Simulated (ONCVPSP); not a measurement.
# Promethium: generating and testing an ONCV potential

Do these settings give a usable potential? It is generated, then checked for transferability, scattering, ghosts and hardness.

Method: ONCVPSP 4.0.1, LDA (Perdew-Wang 92), scalar-relativistic.

### Step 1. Starting point

Typed settings, in words:

```
element                 : promethium (Pm, Z = 61)
type                    : optimised norm-conserving Vanderbilt (ONCV)
frozen core             : [Kr] 4d10 5s2
valence charge          : 13
reference configuration : 4f5 5p6 6s1 (charge +1)
partial waves           : 6s: rc 3.30 bohr, ncon 4, nbas 9, qcut 1.7 1/bohr, 2 projectors, debl 3 Ha; 5p: rc 1.80 bohr, ncon 4, nbas 8, qcut 4.1 1/bohr, 1 projector; d scattering state at 0.23 Ha: rc 3.35 bohr, ncon 3, nbas 6, qcut 3.4 1/bohr, 2 projectors, debl 3.8 Ha; 4f: rc 1.55 bohr, ncon 4, nbas 8, qcut 12.7 1/bohr, 3 projectors, debl 2.3 Ha
local potential         : polynomial inside 1.00 bohr (lpopt 4, dvloc0 0 Ha)
core correction         : Teter function, parameters optimised by the program
```

The outer shells as boxes (Hund's rule for the drawing; the calculation is spin-unpolarised):

```
[Kr] core
4d [↑↓][↑↓][↑↓][↑↓][↑↓]
5s [↑↓]
4f [↑ ][↑ ][↑ ][↑ ][↑ ][  ][  ]
5p [↑↓][↑↓][↑↓]
6s [↑ ]
```

### Step 2. Generation

Pm.dat reads:

```
# ATOM AND REFERENCE CONFIGURATION
# atsym  z   nc   nv     iexc    psfile
  Pm 61.00   10    3  -001012      upf
#
#   n    l    f
    1    0    2.00
    2    0    2.00
    2    1    6.00
    3    0    2.00
    3    1    6.00
    3    2   10.00
    4    0    2.00
    4    1    6.00
    4    2   10.00
    5    0    2.00
    4    3    5.00
    5    1    6.00
    6    0    1.00
#
# PSEUDOPOTENTIAL AND OPTIMIZATION
# lmax
    3
#
#   l,   rc,      ep,       ncon, nbas, qcut
    0    3.30    0.00    4    9    1.70
    1    1.80    0.00    4    8    4.10
    2    3.35    0.23    3    6    3.40
    3    1.55    0.00    4    8   12.70
#
# LOCAL POTENTIAL
# lloc, lpopt,  rc(5),   dvloc0
    4    4    1.00    0.00
#
# VANDERBILT-KLEINMAN-BYLANDER PROJECTORs
# l, nproj, debl
    0    2    3.00
    1    1    3.20
    2    2    3.80
    3    3    2.30
#
# MODEL CORE CHARGE
# icmod, fcfact, rcfact
    4    0.55    0.00
#
# LOG DERIVATIVE ANALYSIS
# epsh1, epsh2, depsh
   -3.00    5.00    0.02
#
# OUTPUT GRID
# rlmax, drl
    6.00    0.01
#
# TEST CONFIGURATIONS
# ncnf
    4
# nvcnf
#   n    l    f
    3
    4    3    5.00
    5    1    6.00
    6    0    2.00
#
    3
    4    3    5.00
    5    1    6.00
    6    0    0.00
#
    3
    4    3    4.00
    5    1    6.00
    6    0    0.00
#
    3
    4    3    6.00
    5    1    6.00
    6    0    0.00
#
```

Launch:

```console
$ oncvpsp.x < Pm.dat > Pm.out
```

The output, Pm.out (without the consistency checks and plot data):

```text
ONCVPSP  (Optimized Norm-Conservinng Vanderbilt PSeudopotential)
scalar-relativistic version 4.0.1

#   n    l    f        energy (Ha)
    1    0    2.00    -1.6532158E+03
    2    0    2.00    -2.6901774E+02
    2    1    6.00    -2.4037391E+02
    3    0    2.00    -5.8817351E+01
    3    1    6.00    -4.9823064E+01
    3    2   10.00    -3.7466350E+01
    4    0    2.00    -1.1855168E+01
    4    1    6.00    -8.9017949E+00
    4    2   10.00    -4.7300870E+00
    5    0    2.00    -1.7690282E+00
    4    3    5.00    -3.0962698E-01
    5    1    6.00    -1.0612986E+00
    6    0    1.00    -3.1475461E-01

Reference configufation results
  iterations    28
  all-electron total energy (Ha)   -1.00132933D+04

Begin loop to  construct optimized pseudo wave functions
and semi-local pseudopoentials for all angular momenta

   Wellstate for l =  0  n =  9
     eigenvalue =   2.6852
     asymptotic potential =   3.1852
     half-point radius =  5.2124

Calculating optimized projector #   1

 for l=   0

    Fraction of norm inside rc  0.336945
    Optimizing pswf for qcut=   1.69 a_B^-1,  ecut=   1.44 Ha
    Residual kinetic energy error=  2.34D-03 Ha

    Energy error per electron        Cutoff
         Ha          eV             Ha
         0.01000     0.27211        0.94
         0.00100     0.02721        1.94
         0.00010     0.00272       11.29
         0.00001     0.00027       20.39

Calculating optimized projector #   2

 for l=   0

    Fraction of norm inside rc  0.192699
    Optimizing pswf for qcut=   1.69 a_B^-1,  ecut=   1.44 Ha
    Residual kinetic energy error=  6.10D-01 Ha

    Energy error per electron        Cutoff
         Ha          eV             Ha
         0.01000     0.27211       13.64
         0.00100     0.02721       26.69
         0.00010     0.00272       30.88
         0.00001     0.00027       40.33

Calculating optimized projector #   1

 for l=   1

    Fraction of norm inside rc  0.627840
    Optimizing pswf for qcut=   4.10 a_B^-1,  ecut=   8.39 Ha
    Residual kinetic energy error=  4.55D-03 Ha

    Energy error per electron        Cutoff
         Ha          eV             Ha
         0.01000     0.27211        4.49
         0.00100     0.02721       34.02
         0.00010     0.00272       61.42
         0.00001     0.00027       78.95

WARNING wellstate: localized bound state found for n= 5 l= 2
WARNING this state with energy -0.27528119
WARNING will be used for the first projector

   Wellstate for l =  2  n =  9
     eigenvalue =   3.5247
     asymptotic potential =   4.0247
     half-point radius =  5.2257

Calculating optimized projector #   1

 for l=   2

    Fraction of norm inside rc  0.715886
    Optimizing pswf for qcut=   3.40 a_B^-1,  ecut=   5.78 Ha
    Residual kinetic energy error=  1.04D-04 Ha

    Energy error per electron        Cutoff
         Ha          eV             Ha
         0.01000     0.27211        3.66
         0.00100     0.02721        4.86
         0.00010     0.00272        5.95
         0.00001     0.00027       14.74

Calculating optimized projector #   2

 for l=   2

    Fraction of norm inside rc  0.192126
    Optimizing pswf for qcut=   3.40 a_B^-1,  ecut=   5.78 Ha
    Residual kinetic energy error=  6.49D-02 Ha

    Energy error per electron        Cutoff
         Ha          eV             Ha
         0.01000     0.27211       16.42
         0.00100     0.02721       30.49
         0.00010     0.00272       68.55

   Wellstate for l =  3  n =  6
     eigenvalue =   1.9904
     asymptotic potential =   2.4904
     half-point radius =  3.4793

   Wellstate for l =  3  n =  7
     eigenvalue =   4.2904
     asymptotic potential =   4.7904
     half-point radius =  3.2236

Calculating optimized projector #   1

 for l=   3

    Fraction of norm inside rc  0.836717
    Optimizing pswf for qcut=  12.71 a_B^-1,  ecut=  80.80 Ha
    Residual kinetic energy error=  2.00D-06 Ha

    Energy error per electron        Cutoff
         Ha          eV             Ha
         0.01000     0.27211       52.03
         0.00100     0.02721       60.16
         0.00010     0.00272       66.83
         0.00001     0.00027       72.26

Calculating optimized projector #   2

 for l=   3

    Fraction of norm inside rc  0.096238
    Optimizing pswf for qcut=  12.71 a_B^-1,  ecut=  80.80 Ha
    Residual kinetic energy error=  6.21D-07 Ha

    Energy error per electron        Cutoff
         Ha          eV             Ha
         0.01000     0.27211       51.62
         0.00100     0.02721       61.48
         0.00010     0.00272       68.88
         0.00001     0.00027       74.44

Calculating optimized projector #   3

 for l=   3

    Fraction of norm inside rc  0.115685
    Optimizing pswf for qcut=  12.71 a_B^-1,  ecut=  80.80 Ha
    Residual kinetic energy error=  6.64D-06 Ha

    Energy error per electron        Cutoff
         Ha          eV             Ha
         0.01000     0.27211       56.95
         0.00100     0.02721       66.91
         0.00010     0.00272       73.77
         0.00001     0.00027       80.68

Construct Vanderbilt / Kleinmman-Bylander projectors

B matrix Hermiticity error, ll=   0
   1   2    8.3858E-05

  Orthonormal projector coefficients  1.0660E+01  1.0855E+00

B matrix Hermiticity error, ll=   2
   1   2   -1.3821E-04

  Orthonormal projector coefficients  5.3618E+00  2.4374E+00

B matrix Hermiticity error, ll=   3
   1   2   -3.2795E-04
   1   3    4.8174E-04
   2   3    1.6790E-04

  Orthonormal projector coefficients -1.5171E+01 -7.2537E+00 -1.7255E+00

Model core correction analysis
  based on d2Exc/dn_idn_j

d2excae - all-electron derivatives

   -1.716888D-02   -1.024223D-02   -2.363680D-03
   -1.024202D-02   -2.083684D-02   -4.522907D-03
   -2.362034D-03   -4.520701D-03   -3.573162D-02

d2excps - pseudofunction derivatives with no core correction

   -4.898963D-02   -1.863103D-02   -2.090413D-03
   -1.863144D-02   -2.554621D-02   -5.309621D-03
   -2.088718D-03   -5.307384D-03   -3.632482D-02

rms 2nd derivative error    1.143694E-02

rmatch, rhocmatch    1.1149    5.1965

Coarse scan for minimum error
  matrix elements: rms 2nd-derivative errors (mHa)
  column index : amplitude prefactor to rhocmatch
  row index : scale prefactor to rmatch

         1.500  2.000  2.500  3.000  3.500  4.000  4.500  5.000  5.500  6.000

  1.0   10.045  9.673  9.331  9.014  8.719  8.443  8.183  7.939  7.707  7.488
  1.1    9.656  9.189  8.762  8.371  8.009  7.673  7.360  7.067  6.791  6.532
  1.2    9.263  8.703  8.198  7.738  7.317  6.929  6.570  6.236  5.924  5.632
  1.3    8.875  8.231  7.655  7.136  6.665  6.235  5.839  5.475  5.137  4.824
  1.4    8.503  7.783  7.148  6.581  6.072  5.612  5.193  4.812  4.462  4.141
  1.5    8.152  7.370  6.688  6.088  5.556  5.082  4.657  4.276  3.934  3.627
  1.6    7.828  6.998  6.286  5.670  5.133  4.665  4.256  3.899  3.589  3.323
  1.7    7.537  6.675  5.951  5.337  4.817  4.376  4.005  3.696  3.443  3.241
  1.8    7.282  6.406  5.687  5.096  4.611  4.217  3.902  3.657  3.473  3.342
  1.9    7.065  6.192  5.496  4.942  4.507  4.172  3.922  3.745  3.627  3.560

Nelder-Mead iteration
 converged in  25 steps
amplitude prefactor, scale prefactor
   36.5883    1.1353

Optimized Teter model core charge

d2excps - pseudofunction derivatives with core correction

   -1.702231D-02   -1.040173D-02   -1.947326D-03
   -1.040145D-02   -2.049560D-02   -5.184429D-03
   -1.945618D-03   -5.182177D-03   -3.631678D-02

rms 2nd derivative error    4.413506E-04

Pseudoatom total energy  -49.000611

Diagnostic tests using Vanderbilt-Kleinman-Bylander pseudopotentials
  1 or more projectors used as specified by nproj input data

   l    rcore       rmatch      e in        delta e   norm test  slope test

   0   3.3119408   3.4124985  -0.3147546  -0.0000002   1.0000056   0.9999644
   0   3.3119408   3.4124985   2.6852454   0.0000231   1.0000826   1.0000826

   1   1.8100331   1.8649896  -1.0612986  -0.0000060   0.9999979   1.0000133

   2   3.3518033   3.4535713  -0.2752812  -0.0000152   0.9997496   0.9996497
run_diag: lschvkbbe ERROR   2   5   2  60  3.52471881E+00  3.59525438E+00
   2   3.3518033   3.4535713   3.5247188   0.0705356   0.0282798   0.0220680

   3   1.5586083   1.6059311  -0.3096270   0.0000004   1.0002194   1.0002061
   3   1.5586083   1.6059311   1.9903730   0.0000765   1.0003179   1.0003179
   3   1.5586083   1.6059311   4.2903730   0.0000809   1.0004299   1.0004299

 Testing for bound ghosts
   n   l    E NL Schr. Eq   E Basis Diag.   E Cutoff

       0                       -5.589697     31.61  WARNING - GHOST(-)
   1   0       -0.314755       -0.314252     31.61

   2   1       -1.061305       -1.061002     67.79

   3   2       -0.275296       -0.275090     16.40

   4   3       -0.309627       -0.307840    203.28

 Testing for highly-localized positive-energy ghosts
       l    <radius>/rc     E Basis Diag.   E Cutoff

       0        0.804966        1.570298     31.61  WARNING - GHOST(+)

       2        0.484665        3.311817     16.40  WARNING - GHOST(+)

       2        0.860842        3.949129     16.40  WARNING - GHOST(+)

Test configuration 0

   n   l     f        eae           eps        diff
   1   0  2.0000-1653.21579964
   2   0  2.0000 -269.01773781
   2   1  6.0000 -240.37391287
   3   0  2.0000  -58.81735074
   3   1  6.0000  -49.82306375
   3   2 10.0000  -37.46634959
   4   0  2.0000  -11.85516815
   4   1  6.0000   -8.90179489
   4   2 10.0000   -4.73008699
   5   0  2.0000   -1.76902818
   4   3  5.0000   -0.30962698   -0.30962661    3.73D-07
   5   1  6.0000   -1.06129860   -1.06130458   -5.98D-06
   6   0  1.0000   -0.31475461   -0.31475481   -2.00D-07

    Total energies and differences
      AE_ref= -1.00132933D+04  AE_tst= -1.00132933D+04  dif=  0.00D+00
      PS_ref= -4.90006108D+01  PS_tst= -4.90006108D+01  dif= -1.99D-13
      PSP excitation error=  1.99D-13

Test configuration 1

   n   l     f        eae           eps        diff
   1   0  2.0000-1652.99123670
   2   0  2.0000 -268.79425961
   2   1  6.0000 -240.15029640
   3   0  2.0000  -58.59526918
   3   1  6.0000  -49.60095225
   3   2 10.0000  -37.24410568
   4   0  2.0000  -11.63253279
   4   1  6.0000   -8.67896143
   4   2 10.0000   -4.50692437
   5   0  2.0000   -1.54315207
   4   3  5.0000   -0.08620789   -0.08899269   -2.78D-03
   5   1  6.0000   -0.83625648   -0.83795737   -1.70D-03
   6   0  2.0000   -0.13517303   -0.13530056   -1.28D-04

    Total energies and differences
      AE_ref= -1.00132933D+04  AE_tst= -1.00135166D+04  dif= -2.23D-01
      PS_ref= -4.90006108D+01  PS_tst= -4.92238164D+01  dif= -2.23D-01
      PSP excitation error= -1.45D-04

Test configuration 2

   n   l     f        eae           eps        diff
   1   0  2.0000-1653.47768491
   2   0  2.0000 -269.27785717
   2   1  6.0000 -240.63422768
   3   0  2.0000  -59.07536170
   3   1  6.0000  -50.08111662
   3   2 10.0000  -37.72460152
   4   0  2.0000  -12.11387121
   4   1  6.0000   -9.16076463
   4   2 10.0000   -4.98948788
   5   0  2.0000   -2.03128956
   4   3  5.0000   -0.56881435   -0.56378714    5.03D-03
   5   1  6.0000   -1.32128328   -1.31872109    2.56D-03

    Total energies and differences
      AE_ref= -1.00132933D+04  AE_tst= -1.00128839D+04  dif=  4.09D-01
      PS_ref= -4.90006108D+01  PS_tst= -4.85911526D+01  dif=  4.09D-01
      PSP excitation error= -8.72D-05

Test configuration 3

   n   l     f        eae           eps        diff
   1   0  2.0000-1654.11781584
   2   0  2.0000 -269.94049620
   2   1  6.0000 -241.29349157
   3   0  2.0000  -59.76841995
   3   1  6.0000  -50.77342948
   3   2 10.0000  -38.41414613
   4   0  2.0000  -12.78698970
   4   1  6.0000   -9.82777486
   4   2 10.0000   -5.64550467
   5   0  2.0000   -2.55472386
   4   3  4.0000   -1.17555254   -1.14691187    2.86D-02
   5   1  6.0000   -1.80947113   -1.80684388    2.63D-03

    Total energies and differences
      AE_ref= -1.00132933D+04  AE_tst= -1.00120199D+04  dif=  1.27D+00
      PS_ref= -4.90006108D+01  PS_tst= -4.77428109D+01  dif=  1.26D+00
      PSP excitation error=  1.55D-02

Test configuration 4

psatom: WARNING lschvkbb convergence error n,l,iter=   4   3  43
ea(ii),et,emin,emax -1.154688E-01 -1.270157E-01 -1.270157E-01 -1.270157E-01
run_config: WARNING for fully non-local PS atom, stg. 2
 WARNING no output for configuration 5
```

It took 9.2 s on 1 thread of Intel Xeon Platinum 8375C at 2.90GHz, shared host.

The projector energies used in the d channel were -0.275, 3.525 Ha; the program set a typed value aside.

All-electron and pseudo partial waves u(r) = r·R(r), from the program's wave files:

```csv
r (bohr),5p AE,5p PS,4f AE,4f PS
0.168,0.2867,0.0276,0.2032,0.0166
0.335,-0.1505,0.1002,0.6700,0.1982
0.503,-0.4540,0.2085,0.9328,0.6311
0.670,-0.2029,0.3473,0.9791,1.0429
0.838,0.2109,0.4980,0.9195,1.1410
1.005,0.5538,0.6313,0.8234,0.9721
1.172,0.7693,0.7437,0.7218,0.7666
1.340,0.8703,0.8341,0.6262,0.6306
1.508,0.8865,0.8743,0.5414,0.5413
1.675,0.8488,0.8481,0.4683,0.4682
1.842,0.7806,0.7806,0.4057,0.4056
2.010,0.6977,0.6977,0.3520,0.3519
2.178,0.6109,0.6109,0.3062,0.3061
2.345,0.5273,0.5273,0.2673,0.2672
2.512,0.4499,0.4499,0.2339,0.2339
2.680,0.3800,0.3800,0.2051,0.2051
2.848,0.3186,0.3186,0.1803,0.1803
3.015,0.2658,0.2658,0.1590,0.1590
3.182,0.2207,0.2207,0.1405,0.1405
3.350,0.1823,0.1823,0.1243,0.1242
3.518,0.1500,0.1500,0.1101,0.1101
3.685,0.1233,0.1233,0.0978,0.0978
3.852,0.1010,0.1010,0.0869,0.0869
4.020,0.0825,0.0825,0.0773,0.0773
4.188,0.0672,0.0672,0.0688,0.0688
4.355,0.0547,0.0547,0.0613,0.0613
```

Densities times 4π (e/bohr³); a dash where the program caps the true core:

```csv
r (bohr),pseudo valence,true core,model core
0.168,0.2117,–,179.8
0.503,8.904,142.7,114.5
0.838,11.4,26.75,44.48
1.172,4.564,3.89,9.427
1.508,2.674,0.9704,0.7696
1.842,1.34,0.3008,0.002528
2.178,0.5964,0.09177,0.003478
2.512,0.2673,0.0272,6.838e-06
2.848,0.1298,0.007794,0.0001555
3.182,0.07145,0.002214,4.469e-07
3.518,0.04358,0.0006183,1.486e-05
3.852,0.02854,0.0001732,0
4.188,0.01923,4.796e-05,0
```

### Step 3. Transferability, from the output's test configurations

1 test gave no usable energy difference (4f6 5p6 6s0).


Energies count from the reference configuration 4f5 5p6 6s1; the error is all-electron less pseudo.

```tsv
valence configuration	charge	ΔE all-electron (eV)	error AE − PS (meV)
4f5 5p6 6s0	+2	11.140	-2.4
4f4 5p6 6s0	+3	34.648	+422
```

### Step 4. Does it scatter like the atom?

Taken from the files of the generation run. The phase is arctan(r·R′/R) of the radial function R, unwrapped, with energies in Ha. A pole is an energy at which the radial function vanishes at the test radius. The pseudo phase is shifted by a multiple of π to meet the all-electron one at the reference energy. Levels narrower than the energy grid can be missing from the poles. The last column is the largest difference on the grid between −0.5 and +0.5 Ha.

```tsv
channel	radius (bohr)	reference (Ha)	poles AE	poles PS	window around the reference with phases within 0.05 rad (Ha)	largest difference near zero (rad)
s	3.35	-0.31	-1.76, 0.56, 3.57	0.46, 1.56, 3.56	-1.6 to 0.7	0.021
p	1.83	-1.06	0.49	-0.14, 1.06	below -0.3	3.017
d	3.39	-0.28	-0.04, 1.93	0.12, 3.30, 3.94	-0.3 to -0.1	0.275
f	1.58	-0.31	0.12	0.12	the whole range	0.000
```

Phases (rad) along the scan:

```csv
E (Ha),p AE,p PS,s AE,s PS
-2.98,1.065,1.051,1.412,-1.728
-2.54,0.891,0.868,1.391,-1.747
-2.10,0.502,0.464,1.353,-1.775
-1.66,-0.312,-0.340,-1.767,-1.819
-1.22,-0.987,-0.988,-1.889,-1.907
-0.78,-1.280,-1.284,-2.151,-2.169
-0.34,-1.425,-1.459,-3.737,-3.737
0.10,-1.514,-4.194,-4.534,-4.546
0.54,-1.578,-4.632,-4.707,-4.741
0.98,-1.631,-4.702,-4.824,-4.963
1.42,-1.682,-4.752,-5.045,-7.631
1.86,-1.738,-4.795,-6.821,-8.726
2.30,-1.808,-4.841,-7.627,-10.760
2.74,-1.909,-4.893,-7.757,-10.898
3.18,-2.087,-4.963,-7.816,-10.957
3.62,-2.474,-5.071,-7.858,-11.001
4.06,-3.297,-5.274,-7.899,-11.051
4.50,-3.983,-5.760,-7.954,-11.173
4.94,-4.276,-6.690,-8.074,-13.603
```

### Step 5. Convergence and ghost test

From the same output: the cutoffs (Ha) at which the residual kinetic energy of the hardest occupied pseudo-wave falls to 1 and 0.1 mHa per electron are 60 Ha and 67 Ha.

The program's own ghost test: GHOST(-) flagged for s at -152.1 eV; GHOST(+) flagged for s at 42.7 eV, d at 90.1 eV, d at 107.5 eV.

Cutoff (Ha) at which the first wave of each channel reaches a given error (Ha per electron):

```csv
error,s,p,d,f
1.0e-02,0.9,4.5,3.7,52.0
3.2e-03,1.4,10.1,4.3,56.1
1.0e-03,1.9,34.0,4.9,60.2
3.2e-04,4.5,55.5,5.4,63.5
1.0e-04,11.3,61.4,5.9,66.8
3.2e-05,18.4,65.7,10.5,69.6
1.0e-05,20.4,79.0,14.7,72.3
```

### Step 6. Summary of results

| quantity | value |
| --- | --- |
| cutoffs for 1 and 0.1 mHa per electron, occupied waves | 60 Ha and 67 Ha |
| bound ghosts | s at -152.10 eV |
| GHOST(+) flags | s at 43 eV, d at 90 eV, d at 107 eV |
| largest test error (AE − PS) | +422 meV, for 4f4 5p6 6s0 (1 test unsolved) |
| largest phase difference near zero energy, channels read | 3.017 rad |
| rms error of d²Exc/dn², without and with the model core | 11.44 and 0.44 mHa |
| projector energies reset by the program | d: -0.275, 3.525 Ha |

What this shows: A bound ghost (s) makes it unfit for use: electrons can fall into a state that the atom doesn't have. By total energies transferability is poor: the largest error is 422 meV on 34.6 eV, for 4f4 5p6 6s0. Of the tests 1 gave no usable energy difference, which is a warning in itself. It counts as hard, with 60 Ha needed at the looser tolerance. At the looser tolerance the 4f wave is the slowest; 5p needs 34 Ha. Near zero energy the largest phase difference among the channels read is 3.02 rad, in the p channel. A step near π is an extra or missing state, not a misfit of shape. The pseudo curves have a pole with no partner nearby in the atom's: p at -0.14 Ha. The program also flags highly localised states, GHOST(+) (s, d). These are tests on the free atom; a crystal test is still owed.
